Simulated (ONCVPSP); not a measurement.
# Pseudopotential generation for Sc: ONCV, PBE

Do these settings give a usable potential? It is generated, then checked for transferability, scattering, ghosts and hardness.

Program: ONCVPSP 4.0.1. Reference atom: PBE, scalar-relativistic, spherical and spin-unpolarised. All values are calculated.

## Step 1: Starting point

Typed settings, in words:

```json
{"element": "scandium (Sc, Z = 21)", "type": "optimised norm-conserving Vanderbilt (ONCV)", "frozen core": "[Ne]", "valence charge": "11", "reference configuration": "3s2 3p6 3d1 4s2", "partial waves": "3s+4s: rc 2.00 bohr, ncon 3, nbas 7, qcut 5.4 1/bohr, 2 projectors; 3p: rc 1.60 bohr, ncon 4, nbas 7, qcut 9.2 1/bohr, 3 projectors, debl 1.7 Ha; 3d: rc 1.40 bohr, ncon 4, nbas 8, qcut 7.1 1/bohr, 2 projectors, debl 2.2 Ha", "local potential": "polynomial inside 1.15 bohr (lpopt 5, dvloc0 0 Ha)", "core correction": "not asked for"}
```

## Step 2: The generation run

Contents of Sc.dat:

```
# ATOM AND REFERENCE CONFIGURATION
# atsym  z   nc   nv     iexc    psfile
  Sc 21.00    3    4        4      upf
#
#   n    l    f
    1    0    2.00
    2    0    2.00
    2    1    6.00
    3    0    2.00
    3    1    6.00
    3    2    1.00
    4    0    2.00
#
# PSEUDOPOTENTIAL AND OPTIMIZATION
# lmax
    2
#
#   l,   rc,      ep,       ncon, nbas, qcut
    0    2.00    0.00    3    7    5.40
    1    1.60    0.00    4    7    9.20
    2    1.40    0.00    4    8    7.10
#
# LOCAL POTENTIAL
# lloc, lpopt,  rc(5),   dvloc0
    4    5    1.15    0.00
#
# VANDERBILT-KLEINMAN-BYLANDER PROJECTORs
# l, nproj, debl
    0    2    2.60
    1    3    1.70
    2    2    2.20
#
# MODEL CORE CHARGE
# icmod, fcfact, rcfact
    0    0.00    0.00
#
# LOG DERIVATIVE ANALYSIS
# epsh1, epsh2, depsh
   -4.00    5.00    0.02
#
# OUTPUT GRID
# rlmax, drl
    6.00    0.01
#
# TEST CONFIGURATIONS
# ncnf
    4
# nvcnf
#   n    l    f
    4
    3    0    2.00
    3    1    6.00
    3    2    1.00
    4    0    1.00
#
    4
    3    0    2.00
    3    1    6.00
    3    2    1.00
    4    0    0.00
#
    4
    3    0    2.00
    3    1    6.00
    3    2    0.00
    4    0    0.00
#
    4
    3    0    2.00
    3    1    6.00
    3    2    0.00
    4    0    2.00
#
```

Command:

```sh
$ oncvpsp.x < Sc.dat > Sc.out
```

Output in Sc.out (without the consistency checks and plot data):

```text
ONCVPSP  (Optimized Norm-Conservinng Vanderbilt PSeudopotential)
scalar-relativistic version 4.0.1

#   n    l    f        energy (Ha)
    1    0    2.00    -1.6159673E+02
    2    0    2.00    -1.7431266E+01
    2    1    6.00    -1.4268282E+01
    3    0    2.00    -2.0226482E+00
    3    1    6.00    -1.2356802E+00
    3    2    1.00    -1.1882432E-01
    4    0    2.00    -1.5372740E-01

Reference configufation results
  iterations    25
  all-electron total energy (Ha)   -7.64056381D+02

Begin loop to  construct optimized pseudo wave functions
and semi-local pseudopoentials for all angular momenta

Calculating optimized projector #   1

 for l=   0

    Fraction of norm inside rc  0.973504
    Optimizing pswf for qcut=   5.41 a_B^-1,  ecut=  14.61 Ha
    Residual kinetic energy error=  9.75D-07 Ha

    Energy error per electron        Cutoff
         Ha          eV             Ha
         0.01000     0.27211        5.03
         0.00100     0.02721        6.71
         0.00010     0.00272        8.19
         0.00001     0.00027        9.64

Calculating optimized projector #   2

 for l=   0

    Fraction of norm inside rc  0.070953
    Optimizing pswf for qcut=   5.41 a_B^-1,  ecut=  14.61 Ha
    Residual kinetic energy error=  3.54D-06 Ha

    Energy error per electron        Cutoff
         Ha          eV             Ha
         0.01000     0.27211        3.58
         0.00100     0.02721        5.30
         0.00010     0.00272        7.93
         0.00001     0.00027       13.28

   Wellstate for l =  1  n =  4
     eigenvalue =   0.4643
     asymptotic potential =   0.9643
     half-point radius =  2.9846

   Wellstate for l =  1  n =  5
     eigenvalue =   2.1643
     asymptotic potential =   2.6643
     half-point radius =  3.1396

Calculating optimized projector #   1

 for l=   1

    Fraction of norm inside rc  0.836043
    Optimizing pswf for qcut=   9.19 a_B^-1,  ecut=  42.26 Ha
    Residual kinetic energy error=  2.78D-08 Ha

    Energy error per electron        Cutoff
         Ha          eV             Ha
         0.01000     0.27211       13.23
         0.00100     0.02721       17.69
         0.00010     0.00272       21.59
         0.00001     0.00027       25.01

Calculating optimized projector #   2

 for l=   1

    Fraction of norm inside rc  0.110258
    Optimizing pswf for qcut=   9.19 a_B^-1,  ecut=  42.26 Ha
    Residual kinetic energy error=  2.84D-08 Ha

    Energy error per electron        Cutoff
         Ha          eV             Ha
         0.01000     0.27211       11.78
         0.00100     0.02721       16.11
         0.00010     0.00272       19.74
         0.00001     0.00027       23.12

Calculating optimized projector #   3

 for l=   1

    Fraction of norm inside rc  0.107892
    Optimizing pswf for qcut=   9.19 a_B^-1,  ecut=  42.26 Ha
    Residual kinetic energy error=  2.54D-07 Ha

    Energy error per electron        Cutoff
         Ha          eV             Ha
         0.01000     0.27211       12.97
         0.00100     0.02721       17.26
         0.00010     0.00272       20.71
         0.00001     0.00027       32.48

   Wellstate for l =  2  n =  5
     eigenvalue =   2.0812
     asymptotic potential =   2.5812
     half-point radius =  3.5963

Calculating optimized projector #   1

 for l=   2

    Fraction of norm inside rc  0.421621
    Optimizing pswf for qcut=   7.11 a_B^-1,  ecut=  25.29 Ha
    Residual kinetic energy error=  6.57D-03 Ha

    Energy error per electron        Cutoff
         Ha          eV             Ha
         0.01000     0.27211       23.85
         0.00100     0.02721       81.24
         0.00010     0.00272      120.59
         0.00001     0.00027      159.15

Calculating optimized projector #   2

 for l=   2

    Fraction of norm inside rc  0.096008
    Optimizing pswf for qcut=   7.11 a_B^-1,  ecut=  25.29 Ha
    Residual kinetic energy error=  1.58D-02 Ha

    Energy error per electron        Cutoff
         Ha          eV             Ha
         0.01000     0.27211       26.81
         0.00100     0.02721       50.79
         0.00010     0.00272      124.21
         0.00001     0.00027      147.79

Construct Vanderbilt / Kleinmman-Bylander projectors

B matrix Hermiticity error, ll=   0
   1   2    1.0181E-04

  Orthonormal projector coefficients  6.1414E+00  9.1385E-01

B matrix Hermiticity error, ll=   1
   1   2    1.5328E-04
   1   3   -2.7700E-04
   2   3    8.2954E-05

  Orthonormal projector coefficients  5.0445E+00  1.3169E+00  1.8872E-01

B matrix Hermiticity error, ll=   2
   1   2   -1.2357E-04

  Orthonormal projector coefficients -7.9397E+00 -2.9929E+00

Pseudoatom total energy  -46.930989

Diagnostic tests using Vanderbilt-Kleinman-Bylander pseudopotentials
  1 or more projectors used as specified by nproj input data

   l    rcore       rmatch      e in        delta e   norm test  slope test

   0   2.0068835   2.0678168  -2.0226482   0.0000047   1.0001156   1.0001047
   0   2.0068835   2.0678168  -0.1537274   0.0000033   1.0000329   1.0000003

   1   1.6084104   1.6572452  -1.2356802  -0.0000020   1.0000889   1.0001013
   1   1.6084104   1.6572452   0.4643198   0.0000124   1.0002036   1.0002036
   1   1.6084104   1.6572452   2.1643198   0.0000648   1.0002218   1.0002218

   2   1.4016620   1.4442195  -0.1188243   0.0000041   1.0000440   1.0000370
   2   1.4016620   1.4442195   2.0811757   0.0000090   1.0002105   1.0002105

 Testing for bound ghosts
   n   l    E NL Schr. Eq   E Basis Diag.   E Cutoff

   1   0       -2.022644       -2.022646     47.35
   2   0       -0.153724       -0.118373     47.35

   2   1       -1.235682       -1.235608    117.20

   3   2       -0.118820       -0.092389    174.92

 Testing for highly-localized positive-energy ghosts
       l    <radius>/rc     E Basis Diag.   E Cutoff

Test configuration 0

   n   l     f        eae           eps        diff
   1   0  2.0000 -161.59672778
   2   0  2.0000  -17.43126625
   2   1  6.0000  -14.26828191
   3   0  2.0000   -2.02264824   -2.02264358    4.66D-06
   3   1  6.0000   -1.23568018   -1.23568221   -2.03D-06
   3   2  1.0000   -0.11882432   -0.11882018    4.14D-06
   4   0  2.0000   -0.15372740   -0.15372405    3.35D-06

    Total energies and differences
      AE_ref= -7.64056381D+02  AE_tst= -7.64056381D+02  dif=  0.00D+00
      PS_ref= -4.69309888D+01  PS_tst= -4.69309888D+01  dif=  1.21D-13
      PSP excitation error= -1.21D-13

Test configuration 1

   n   l     f        eae           eps        diff
   1   0  2.0000 -161.85843306
   2   0  2.0000  -17.68871219
   2   1  6.0000  -14.52609926
   3   0  2.0000   -2.27982166   -2.28030131   -4.80D-04
   3   1  6.0000   -1.49277546   -1.49302437   -2.49D-04
   3   2  1.0000   -0.36630113   -0.36638064   -7.95D-05
   4   0  1.0000   -0.35748841   -0.35749892   -1.05D-05

    Total energies and differences
      AE_ref= -7.64056381D+02  AE_tst= -7.63802925D+02  dif=  2.53D-01
      PS_ref= -4.69309888D+01  PS_tst= -4.66775158D+01  dif=  2.53D-01
      PSP excitation error= -1.67D-05

Test configuration 2

   n   l     f        eae           eps        diff
   1   0  2.0000 -162.17493495
   2   0  2.0000  -17.99960394
   2   1  6.0000  -14.83746569
   3   0  2.0000   -2.58722222   -2.58867216   -1.45D-03
   3   1  6.0000   -1.79893168   -1.79965192   -7.20D-04
   3   2  1.0000   -0.65823575   -0.65848523   -2.49D-04

    Total energies and differences
      AE_ref= -7.64056381D+02  AE_tst= -7.63333718D+02  dif=  7.23D-01
      PS_ref= -4.69309888D+01  PS_tst= -4.62082421D+01  dif=  7.23D-01
      PSP excitation error= -8.39D-05

Test configuration 3

psatom: WARNING lschvkbb convergence error n,l,iter=   3   2   4
ea(ii),et,emin,emax -1.294728E-01 -1.424201E-01 -1.424201E-01 -1.424201E-01
run_config: WARNING for fully non-local PS atom, stg. 1
 WARNING no output for configuration 4

Test configuration 4

   n   l     f        eae           eps        diff
   1   0  2.0000 -162.06663137
   2   0  2.0000  -17.93354942
   2   1  6.0000  -14.76772989
   3   0  2.0000   -2.48207026   -2.48118115    8.89D-04
   3   1  6.0000   -1.68447811   -1.68172299    2.76D-03
   4   0  2.0000   -0.41543460   -0.41528663    1.48D-04

    Total energies and differences
      AE_ref= -7.64056381D+02  AE_tst= -7.63748372D+02  dif=  3.08D-01
      PS_ref= -4.69309888D+01  PS_tst= -4.66241423D+01  dif=  3.07D-01
      PSP excitation error=  1.16D-03
```

Wall time 5.3 s (1 thread, shared host).

Partial waves on a coarse radial grid (AE all-electron, PS pseudo):

```csv
r (bohr),3d AE,3d PS,3p AE,3p PS
0.100,0.0238,0.0035,-0.3600,0.0301
0.200,0.1096,0.0279,-0.4982,0.1160
0.300,0.2277,0.0909,-0.3032,0.2454
0.400,0.3485,0.1967,0.0257,0.4010
0.500,0.4558,0.3306,0.3540,0.5627
0.600,0.5438,0.4704,0.6219,0.7122
0.700,0.6119,0.5987,0.8131,0.8345
0.800,0.6605,0.7013,0.9307,0.9209
0.900,0.6914,0.7622,0.9861,0.9682
1.000,0.7077,0.7735,0.9939,0.9786
1.100,0.7123,0.7495,0.9676,0.9580
1.200,0.7081,0.7191,0.9188,0.9140
1.300,0.6973,0.6982,0.8563,0.8544
1.400,0.6818,0.6818,0.7867,0.7862
1.500,0.6630,0.6630,0.7148,0.7147
1.600,0.6421,0.6421,0.6438,0.6437
1.700,0.6199,0.6199,0.5757,0.5757
1.800,0.5971,0.5971,0.5119,0.5119
1.900,0.5741,0.5741,0.4531,0.4531
2.000,0.5513,0.5512,0.3995,0.3994
2.100,0.5288,0.5288,0.3511,0.3510
2.200,0.5070,0.5070,0.3077,0.3077
2.300,0.4859,0.4859,0.2691,0.2691
2.400,0.4656,0.4655,0.2349,0.2349
2.500,0.4461,0.4461,0.2048,0.2048
2.600,0.4275,0.4274,0.1783,0.1783
```

## Step 3: The configuration tests of the same run

1 test gave no usable energy difference (3s2 3p6 3d0 4s0).

Energies count from the reference configuration 3s2 3p6 3d1 4s2; the error is all-electron less pseudo.

| valence configuration | charge | ΔE all-electron (eV) | error AE − PS (meV) |
| --- | --- | --- | --- |
| 3s2 3p6 3d1 4s1 | +1 | 6.897 | -0.5 |
| 3s2 3p6 3d1 4s0 | +2 | 19.665 | -2.3 |
| 3s2 3p6 3d0 4s2 | +1 | 8.381 | +32 |

## Step 4: Does it scatter like the atom?

Taken from the files of the generation run. The phase is arctan(r·R′/R) of the radial function R, unwrapped, with energies in Ha. A pole is an energy at which the radial function vanishes at the test radius. The pseudo phase is shifted by a multiple of π to meet the all-electron one at the reference energy. Levels narrower than the energy grid can be missing from the poles. The last column is the largest difference on the grid between −0.5 and +0.5 Ha.

| channel | radius (bohr) | reference (Ha) | poles AE | poles PS | window around the reference with phases within 0.05 rad (Ha) | largest difference near zero (rad) |
| --- | --- | --- | --- | --- | --- | --- |
| s | 2.03 | -0.15 | -1.87, 3.47 | -1.87, 3.19 | below 3.8 | 0.001 |
| p | 1.63 | -1.24 | -0.46 | -0.46 | the whole range | 0.000 |
| d | 1.42 | -0.12 | 1.43 | 1.43 | the whole range | 0.000 |

Phases (rad) along the scan:

```csv
E (Ha),s AE,s PS,d AE,d PS
-3.98,1.315,1.314,1.216,1.216
-3.50,1.276,1.276,1.179,1.179
-3.02,1.208,1.207,1.129,1.129
-2.54,0.994,0.993,1.057,1.057
-2.06,-1.248,-1.248,0.946,0.946
-1.58,-1.736,-1.736,0.753,0.753
-1.10,-1.884,-1.884,0.373,0.373
-0.62,-2.050,-2.050,-0.305,-0.305
-0.14,-2.372,-2.372,-0.922,-0.922
0.34,-3.158,-3.159,-1.250,-1.250
0.82,-3.999,-4.003,-1.428,-1.428
1.30,-4.345,-4.350,-1.545,-1.545
1.78,-4.499,-4.506,-1.637,-1.637
2.26,-4.587,-4.596,-1.722,-1.722
2.74,-4.646,-4.660,-1.818,-1.818
3.22,-4.691,-4.715,-1.946,-1.946
3.70,-4.731,-4.776,-2.151,-2.151
4.18,-4.769,-4.875,-2.548,-2.545
4.66,-4.811,-5.300,-3.255,-3.246
```

## Step 5: Convergence and ghost test

From the same output: the cutoffs (Ha) at which the residual kinetic energy of the hardest occupied pseudo-wave falls to 1 and 0.1 mHa per electron are 81 Ha and 121 Ha.

The program's own ghost test: no bound ghost flagged; no localised positive-energy state flagged.

Cutoff (Ha) at which the first wave of each channel reaches a given error (Ha per electron):

```csv
error,s,p,d
1.0e-02,5.0,13.2,23.9
3.2e-03,6.0,15.5,36.5
1.0e-03,6.7,17.7,81.2
3.2e-04,7.4,19.7,111.4
1.0e-04,8.2,21.6,120.6
3.2e-05,8.9,23.3,130.1
1.0e-05,9.6,25.0,159.2
```

## Step 6: Results

| quantity | value |
| --- | --- |
| cutoffs for 1 and 0.1 mHa per electron, occupied waves | 81 Ha and 121 Ha |
| bound ghosts | none found |
| GHOST(+) flags | none at low energy |
| largest test error (AE − PS) | +32 meV, for 3s2 3p6 3d0 4s2 (1 test unsolved) |
| largest phase difference near zero energy, channels read | 0.001 rad |

By total energies transferability is fair where solved: the largest error is 32 meV on 8.4 eV, for 3s2 3p6 3d0 4s2. Of the tests 1 gave no usable energy difference, which is a warning in itself. The potential is very hard: the looser tolerance needs 81 Ha. At the looser tolerance the 3d wave is the slowest; 3p needs 18 Ha. It is free of bound ghosts as far as tested. Near zero energy the phases of the channels with partial waves agree within 0.001 rad. These are tests on the free atom; a crystal test is still owed.
